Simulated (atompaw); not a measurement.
**Changing the settings of a PAW (atompaw) potential for Ca**

Aim: generate and test one potential in full, then change one design choice at a time and see what happens to hardness, ghosts and scattering.

Method: atompaw 4.2.0.5, PBE, scalar-relativistic.

4 further runs of the same task are left out: 4 set aside as unsound or not needed.

## 1. Starting point

The settings as typed:

- element: calcium (Ca, Z = 20)
- type: PAW
- frozen core: [Ne]
- valence charge: 10
- reference configuration: 3s2 3p6 3d0 4s2 4p0
- partial waves: 3s (bound): rc 1.30 bohr; 4s (bound): rc 3.00 bohr; 3p (bound): rc 1.60 bohr; 4p (bound, empty): rc 2.05 bohr; 3d (bound, empty): rc 3.00 bohr; 3d channel at 0.75 Ry: rc 3.00 bohr
- local potential: bessel scheme, radius 2.45 bohr
- core correction: smooth core density matched at 2.20 bohr
- augmentation charge: sinc compensation charge, radius 2.60 bohr; PAW radius 3.00 bohr; waves and projectors: custom rrkj vanderbiltortho

## 2. The first potential

Contents of Ca.input:

```
Ca 20
GGA-PBE scalarrelativistic loggrid 1500 logderivrange -5 5 251
4 4 3 0 0 0
4 1 0
3 2 0
0 0 0
c
c
v
v
c
v
v
v
2
3.00 2.60 2.45 2.20
n
n
y
0.75
n
custom rrkj vanderbiltortho sinc
bessel
1.30
3.00
1.60
2.05
3.00
3.00
PWSCFOUT
UPFDX 0.0125d0 UPFXMIN -7.d0 UPFZMESH 20.d0
END
```

Command:

```sh
$ atompaw < Ca.input > Ca.log
```

Output in the file Ca (summary file):

```text
 Completed calculations for Ca (AE)

 Exchange-correlation type: GGA, Perdew-Burke-Ernzerhof

 Radial integration grid is logarithmic 
 r0 =   4.0659520E-04 h =   8.1319041E-03   n =      1500 rmax =   8.0000000E+01

 Scalar relativistic calculation

 AEatom converged in  37 iterations
   nz     =  20.00
   delta  =       6.539252806094E-17

 All Electron Orbital energies:         
  n  l      occupancy      energy
  1  0      2.0000000E+00 -2.9027626E+02
  2  0      2.0000000E+00 -3.0455690E+01
  3  0      2.0000000E+00 -3.4611813E+00
  4  0      2.0000000E+00 -2.7682465E-01
  2  1      6.0000000E+00 -2.4602824E+01
  3  1      6.0000000E+00 -2.0585563E+00
  4  1      0.0000000E+00 -1.0308635E-01
  3  2      0.0000000E+00 -1.4307243E-01

 Total energy
   Total                    :    -1360.65033886608353

 ---
 Completed calculations for Ca (SC)

 Exchange-correlation type: GGA, Perdew-Burke-Ernzerhof

 Radial integration grid is logarithmic 
 r0 =   4.0659520E-04 h =   8.1319041E-03   n =      1500 rmax =   8.0000000E+01

 Scalar relativistic calculation

 SCatom converged in   1 iterations
   nz     =  20.00
   delta  =       1.811543145425E-17

 Valence Electron Orbital energies:         
  n  l      occupancy      energy
   3  0      2.0000000E+00 -3.4611813E+00
   4  0      2.0000000E+00 -2.7682465E-01
   3  1      6.0000000E+00 -2.0585563E+00
   4  1      0.0000000E+00 -1.0308635E-01
   3  2      0.0000000E+00 -1.4307243E-01

 Total energy
   Total                    :    -1360.65033886278115
   Valence                  :     -133.37902747122905

 PAW parameters: 
       lmax =            2
         rc =    3.0184386358516115     
        irc =         1097
   rc_shape =    2.6073755610133049     
    rc_vloc =    2.4630778359123515     
    rc_core =    2.2159441402716578     
   Vloc: truncated form - Vps(r)=A.sin(qr)/r for r<rc
   Projector type: RRKJ pseudization + Vanderbilt ortho.
   Sinc^2 compensation charge shape zeroed at   2.6074E+00

 Number of basis functions     6
 No.   n  nodes  l      Energy         Cp coeff         Occ
  1    3    2    0   -0.3461181E+01 -0.3508058E+00  0.2000000E+01
  2    4    3    0   -0.2768247E+00  0.7343360E+01  0.2000000E+01
  3    3    1    1   -0.2058556E+01 -0.1225839E+01  0.6000000E+01
  4    4    2    1   -0.1030864E+00 -0.1143746E+02  0.0000000E+00
  5    3    0    2   -0.1430724E+00 -0.2355935E+00  0.0000000E+00
  6  999    1    2    0.7500000E+00  0.1156799E+02  0.0000000E+00

 Eigenvalues of overlap operator (in the basis of projectors):
    1        2.88445279E-01
    2        3.43074658E-01
    3        2.85668844E+00
    4        2.93231773E+01
    5        6.19690091E+01
    6        1.17314355E+02

 Orbital leakage outside PAW augmentation regions
   orb  is_core?  %out_of_sphere
   1 0    T           0.00
   2 0    T           0.00
   3 0    F           0.15
   4 0    F          74.00
   2 1    T           0.00
   3 1    F           0.71
   4 1    F          90.37
   3 2    F          25.94

 Summary of PAW energies
   Total valence energy     :   -133.37979242505921
   Smooth energy            :     20.75808936596442
   One center               :   -154.13788179102363
   Smooth kinetic           :     27.35094366775369
   Vloc energy              :      3.85217598810378
   Smooth exch-corr         :    -11.48374652021726
   One-center xc            :    -60.47641702429252
```

Run time: 7 s. Hardware: 1 thread, shared host.

Partial waves on a coarse radial grid (AE all-electron, PS pseudo):

| r (bohr) | 3d AE | 3d PS | 4p AE | 4p PS |
| --- | --- | --- | --- | --- |
| 0.115 | 0.0230 | 0.0003 | 0.0779 | -0.0140 |
| 0.231 | 0.1035 | 0.0027 | 0.0955 | -0.0538 |
| 0.346 | 0.2095 | 0.0088 | 0.0417 | -0.1115 |
| 0.462 | 0.3160 | 0.0203 | -0.0336 | -0.1776 |
| 0.577 | 0.4081 | 0.0380 | -0.0999 | -0.2393 |
| 0.692 | 0.4832 | 0.0625 | -0.1469 | -0.2869 |
| 0.808 | 0.5414 | 0.0940 | -0.1726 | -0.3129 |
| 0.923 | 0.5819 | 0.1313 | -0.1786 | -0.3136 |
| 1.038 | 0.6077 | 0.1734 | -0.1688 | -0.2903 |
| 1.154 | 0.6215 | 0.2193 | -0.1471 | -0.2471 |
| 1.269 | 0.6257 | 0.2661 | -0.1173 | -0.1917 |
| 1.385 | 0.6228 | 0.3126 | -0.0820 | -0.1306 |
| 1.500 | 0.6148 | 0.3561 | -0.0439 | -0.0711 |
| 1.615 | 0.6031 | 0.3951 | -0.0044 | -0.0167 |
| 1.731 | 0.5888 | 0.4284 | 0.0356 | 0.0316 |
| 1.846 | 0.5730 | 0.4545 | 0.0744 | 0.0738 |
| 1.962 | 0.5561 | 0.4732 | 0.1124 | 0.1124 |
| 2.077 | 0.5389 | 0.4841 | 0.1483 | 0.1483 |
| 2.192 | 0.5216 | 0.4880 | 0.1822 | 0.1822 |
| 2.308 | 0.5043 | 0.4857 | 0.2144 | 0.2144 |
| 2.423 | 0.4874 | 0.4784 | 0.2442 | 0.2442 |
| 2.538 | 0.4711 | 0.4675 | 0.2720 | 0.2720 |
| 2.654 | 0.4552 | 0.4542 | 0.2979 | 0.2979 |
| 2.769 | 0.4401 | 0.4400 | 0.3216 | 0.3216 |
| 2.885 | 0.4255 | 0.4255 | 0.3436 | 0.3436 |
| 3.000 | 0.4116 | 0.4116 | 0.3634 | 0.3634 |

## 3. Scattering by logarithmic derivatives

Taken from the files of the generation run. The phase is arctan(r·u′/u) with u = r·R, unwrapped, with energies in Ry. A pole is an energy at which the radial function vanishes at the test radius. The pseudo phase is shifted by a multiple of π to meet the all-electron one at the reference energy. Levels narrower than the energy grid can be missing from the poles. The last column is the largest difference on the grid between −1 and +1 Ry.

| channel | radius (bohr) | reference (Ry) | poles AE | poles PS | window around the reference with phases within 0.05 rad (Ry) | largest difference near zero (rad) |
| --- | --- | --- | --- | --- | --- | --- |
| s | 3.02 | -0.28 | -3.46, 1.72 | -3.46, 1.53 | below 2.2 | 0.019 |
| p | 3.02 | -0.10 | -2.01, 2.47 | -2.01, 2.51 | below 4.4 | 0.003 |
| d | 3.02 | -0.14 | 0.15, 3.62 | 0.15, 4.72 | below 1.4 | 0.004 |

Phases (rad) along the scan:

| E (Ry) | s AE | s PS | p AE | p PS |
| --- | --- | --- | --- | --- |
| -5.00 | 1.409 | 1.407 | 1.414 | 1.414 |
| -4.52 | 1.397 | 1.396 | 1.405 | 1.405 |
| -4.04 | 1.380 | 1.379 | 1.393 | 1.393 |
| -3.56 | 1.296 | 1.294 | 1.378 | 1.378 |
| -3.08 | -1.764 | -1.766 | 1.357 | 1.357 |
| -2.60 | -1.797 | -1.799 | 1.318 | 1.318 |
| -2.12 | -1.833 | -1.836 | 0.535 | 0.535 |
| -1.64 | -1.886 | -1.889 | -1.789 | -1.789 |
| -1.16 | -1.978 | -1.981 | -1.863 | -1.863 |
| -0.68 | -2.188 | -2.190 | -1.957 | -1.957 |
| -0.20 | -2.917 | -2.918 | -2.148 | -2.148 |
| 0.28 | -4.122 | -4.134 | -2.745 | -2.745 |
| 0.76 | -4.495 | -4.511 | -3.970 | -3.968 |
| 1.24 | -4.634 | -4.656 | -4.430 | -4.428 |
| 1.72 | -4.713 | -4.744 | -4.592 | -4.589 |
| 2.20 | -4.771 | -4.821 | -4.677 | -4.674 |
| 2.68 | -4.827 | -4.918 | -4.737 | -4.731 |
| 3.16 | -4.894 | -5.108 | -4.788 | -4.779 |
| 3.64 | -4.999 | -5.833 | -4.844 | -4.829 |
| 4.12 | -5.238 | -7.232 | -4.920 | -4.889 |
| 4.60 | -6.133 | -7.578 | -5.061 | -4.983 |

## 4. Cutoff and ghost test in a Bessel basis

This step uses the generator's waves and projectors in a separate script. Basis: spherical Bessel functions vanishing at 20 bohr, q² up to the cutoff; potential fixed at the reference.

All-electron valence levels (Ry): 3s -3.4612, 4s -0.2768, 3p -2.0586, 4p -0.1031, 3d -0.1431. The lowest levels of each channel (Ry) by cutoff; the last column sums, over occupied levels, occupation times the distance from the level at 400 Ry. A positive value at high cutoff is not a bound level.

| cutoff (Ry) | s #1 | s #2 | p #1 | p #2 | d #1 | f #1 | Σ f·Δε (mRy) |
| --- | --- | --- | --- | --- | --- | --- | --- |
| 8 | -3.2984 | -0.2768 | -1.8613 | -0.0746 | -0.1371 | 0.0958 | 1508.8 |
| 12 | -3.4308 | -0.2768 | -1.9706 | -0.0822 | -0.1429 | 0.0958 | 588.2 |
| 15 | -3.4480 | -0.2768 | -2.0063 | -0.0872 | -0.1429 | 0.0958 | 340.1 |
| 21 | -3.4589 | -0.2768 | -2.0392 | -0.0959 | -0.1431 | 0.0958 | 120.6 |
| 25 | -3.4598 | -0.2768 | -2.0535 | -0.1012 | -0.1431 | 0.0958 | 33.0 |
| 30 | -3.4605 | -0.2768 | -2.0577 | -0.1028 | -0.1431 | 0.0958 | 6.3 |
| 35 | -3.4609 | -0.2768 | -2.0581 | -0.1029 | -0.1431 | 0.0958 | 3.0 |
| 40 | -3.4611 | -0.2768 | -2.0581 | -0.1030 | -0.1431 | 0.0958 | 2.6 |
| 50 | -3.4611 | -0.2768 | -2.0584 | -0.1030 | -0.1431 | 0.0958 | 1.1 |
| 55 | -3.4611 | -0.2768 | -2.0585 | -0.1031 | -0.1431 | 0.0958 | 0.7 |
| 70 | -3.4612 | -0.2768 | -2.0585 | -0.1031 | -0.1431 | 0.0958 | 0.4 |
| 400 | -3.4612 | -0.2768 | -2.0585 | -0.1031 | -0.1431 | 0.0958 | 0.0 |

The sum stays within 10 mRy from 30 Ry and within 1 mRy from 55 Ry. The sum leaves out empty levels, which can need more. Ghost test: no level below the all-electron spectrum of its channel (s, p, d, f tested).

## 5. Changed: waves 3d channel at 6.23 Ry: rc 3.00 bohr

Changes to Ca.input since step 2:

```diff
@@ -19,3 +19,3 @@
 y
-0.75
+6.23
 n
```

Command:

```sh
$ atompaw < Ca.input > Ca.log
```

Output in the file Ca (summary file):

```text
 Completed calculations for Ca (AE)

 Exchange-correlation type: GGA, Perdew-Burke-Ernzerhof

 Radial integration grid is logarithmic 
 r0 =   4.0659520E-04 h =   8.1319041E-03   n =      1500 rmax =   8.0000000E+01

 Scalar relativistic calculation

 AEatom converged in  37 iterations
   nz     =  20.00
   delta  =       6.539252806094E-17

[... all-electron levels as in step 2 ...]

 Total energy
   Total                    :    -1360.65033886608353

 ---
 Completed calculations for Ca (SC)

 Exchange-correlation type: GGA, Perdew-Burke-Ernzerhof

 Radial integration grid is logarithmic 
 r0 =   4.0659520E-04 h =   8.1319041E-03   n =      1500 rmax =   8.0000000E+01

 Scalar relativistic calculation

 SCatom converged in   1 iterations
   nz     =  20.00
   delta  =       1.811543145425E-17

 Valence Electron Orbital energies:         
  n  l      occupancy      energy
   3  0      2.0000000E+00 -3.4611813E+00
   4  0      2.0000000E+00 -2.7682465E-01
   3  1      6.0000000E+00 -2.0585563E+00
   4  1      0.0000000E+00 -1.0308635E-01
   3  2      0.0000000E+00 -1.4307243E-01

 Total energy
   Total                    :    -1360.65033886278115
   Valence                  :     -133.37902747122905

 PAW parameters: 
       lmax =            2
         rc =    3.0184386358516115     
        irc =         1097
   rc_shape =    2.6073755610133049     
    rc_vloc =    2.4630778359123515     
    rc_core =    2.2159441402716578     
   Vloc: truncated form - Vps(r)=A.sin(qr)/r for r<rc
   Projector type: RRKJ pseudization + Vanderbilt ortho.
   Sinc^2 compensation charge shape zeroed at   2.6074E+00

 Number of basis functions     6
 No.   n  nodes  l      Energy         Cp coeff         Occ
  1    3    2    0   -0.3461181E+01 -0.3508058E+00  0.2000000E+01
  2    4    3    0   -0.2768247E+00  0.7343360E+01  0.2000000E+01
  3    3    1    1   -0.2058556E+01 -0.1225839E+01  0.6000000E+01
  4    4    2    1   -0.1030864E+00 -0.1143746E+02  0.0000000E+00
  5    3    0    2   -0.1430724E+00 -0.1733757E+02  0.0000000E+00
  6  999    1    2    0.6230000E+01  0.1501531E+01  0.0000000E+00

 Eigenvalues of overlap operator (in the basis of projectors):
    1        2.88445279E-01
    2        3.19241917E-01
    3        3.43074658E-01
    4        2.93231773E+01
    5        6.02911623E+01
    6        6.19690091E+01

 Orbital leakage outside PAW augmentation regions
   orb  is_core?  %out_of_sphere
   1 0    T           0.00
   2 0    T           0.00
   3 0    F           0.15
   4 0    F          74.00
   2 1    T           0.00
   3 1    F           0.71
   4 1    F          90.37
   3 2    F          25.94

 Summary of PAW energies
   Total valence energy     :   -133.37979242505921
   Smooth energy            :     20.75808936596442
   One center               :   -154.13788179102363
   Smooth kinetic           :     27.35094366775369
   Vloc energy              :      3.85217598810378
   Smooth exch-corr         :    -11.48374652021726
   One-center xc            :    -60.47641702429252
```

It took 8.2 s on 1 thread, shared host.

Against the first potential, the loose cutoff stays at 30 Ry, there is no bound ghost and the phase difference near zero goes from 0.02 to 0.37 rad.

## 6. Results

Cutoffs, loose and tight: the cutoffs (Ry, on a coarse ladder) from which the occupation-weighted sum of valence levels, in a spherical-Bessel basis at the reference potential, stays within 10 and 1 mRy of its value at 400 Ry; empty and scattering waves don't count. The number of plane waves in a given cell goes as the cutoff to the power 3/2; it is given for the loose cutoff, relative to the first potential. The phase difference is the largest within 1 Ry of zero, over the channels with partial waves. The table holds 1 more runs of the series, not printed above.

| change | outcome | cutoff, loose | cutoff, tight | plane waves, relative | bound ghosts | phase difference near zero (rad) | lowest overlap eigenvalue (Bessel basis) |
| --- | --- | --- | --- | --- | --- | --- | --- |
| first potential | generated | 30 Ry | 55 Ry | 1.00 | none | 0.019 | 0.151 |
| waves 3d channel at 6.23 Ry: rc 3.00 bohr | generated | 30 Ry | 55 Ry | 1.00 | none | 0.365 | 0.151 |
| waves 3d channel at 2.91 Ry: rc 3.00 bohr | generated | 30 Ry | 55 Ry | 1.00 | none | 0.050 | 0.151 |

**Reading.** 

The first potential by itself. It counts as soft on the atom at that tolerance, with 30 Ry needed at the looser tolerance. It is free of bound ghosts as far as tested. Near zero energy the phases of the channels with partial waves agree within 0.019 rad.
